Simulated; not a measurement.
# TlCl: energy over volume and cell shape

Computed with an electronic-structure code (DFT PBE+D3(BJ), scalar-relativistic, plane waves, PAW, unless a step's input says otherwise).

## (1) The structure to begin with

It takes space group Pm-3m (No. 221, cubic). Conventional cell: a = 3.918 Å, b = 3.918 Å, c = 3.918 Å, α = 90.00°, β = 90.00°, γ = 90.00°. Tl (site symmetry m-3m) has 8 Cl at 3.39 Å as nearest neighbours. Around Cl (site symmetry m-3m) lie 8 Tl at 3.39 Å.

Coordinates:

```
Tl Cl
1.0
     3.91768    0.00000    0.00000
     0.00000    3.91768    0.00000
     0.00000    0.00000    3.91768
Tl Cl
1 1
Direct
  0.00000 0.00000 0.00000
  0.50000 0.50000 0.50000
```

It is the result of an earlier relaxation at this level (volume 30.06 Å³/atom; gap on the mesh: 2.23 eV).

## (3) Plan of the scan

The energy is mapped over volume and the cell's shape.

The axes are (1) volume per atom: 11 values from 26.46 to 33.67 Å³; (2) c/a of the conventional cell: 11 values from 0.886 to 1.128.

Nothing else is relaxed (symmetry fixes all fractional coordinates). Energies count from the relaxed crystal. Points are written as (first, second).

(The set-up runs are not shown.)

## (4) Point (32.95 Å³, 0.886)

Contents of input.yaml:

```yaml
crystal:
  lattice:
    - [4.2049059111, 0.0, 0.0]
    - [0.0, 4.2049059111, 0.0]
    - [0.0, 0.0, 3.7272285996]
  atoms:
    - { symbol: Tl, position: [0.0, 0.0, 0.0] }
    - { symbol: Cl, position: [0.5, 0.5, 0.5] }
basis:
  ecutwfc: 420
kpoints:
  mp_grid: { grid: [8, 8, 8] }
hamiltonian:
  xc: pbe
  dispersion: d3bj
scf:
  occupations: { method: gaussian, width: 0.05 }
output:
  forces: true
  stress: true
  eigenvalues: true
```

Started as:

```sh
> dft run input.yaml --threads 1 --pin off --max-ram 2048MiB --backend cpu --events-out ev --progress --plain --runs-dir out
```

What time and memory should one allow on 1 thread of AMD EPYC 9R45 (Zen 5), shared host?

About 1.3 s, with a peak of 0.39 GiB.
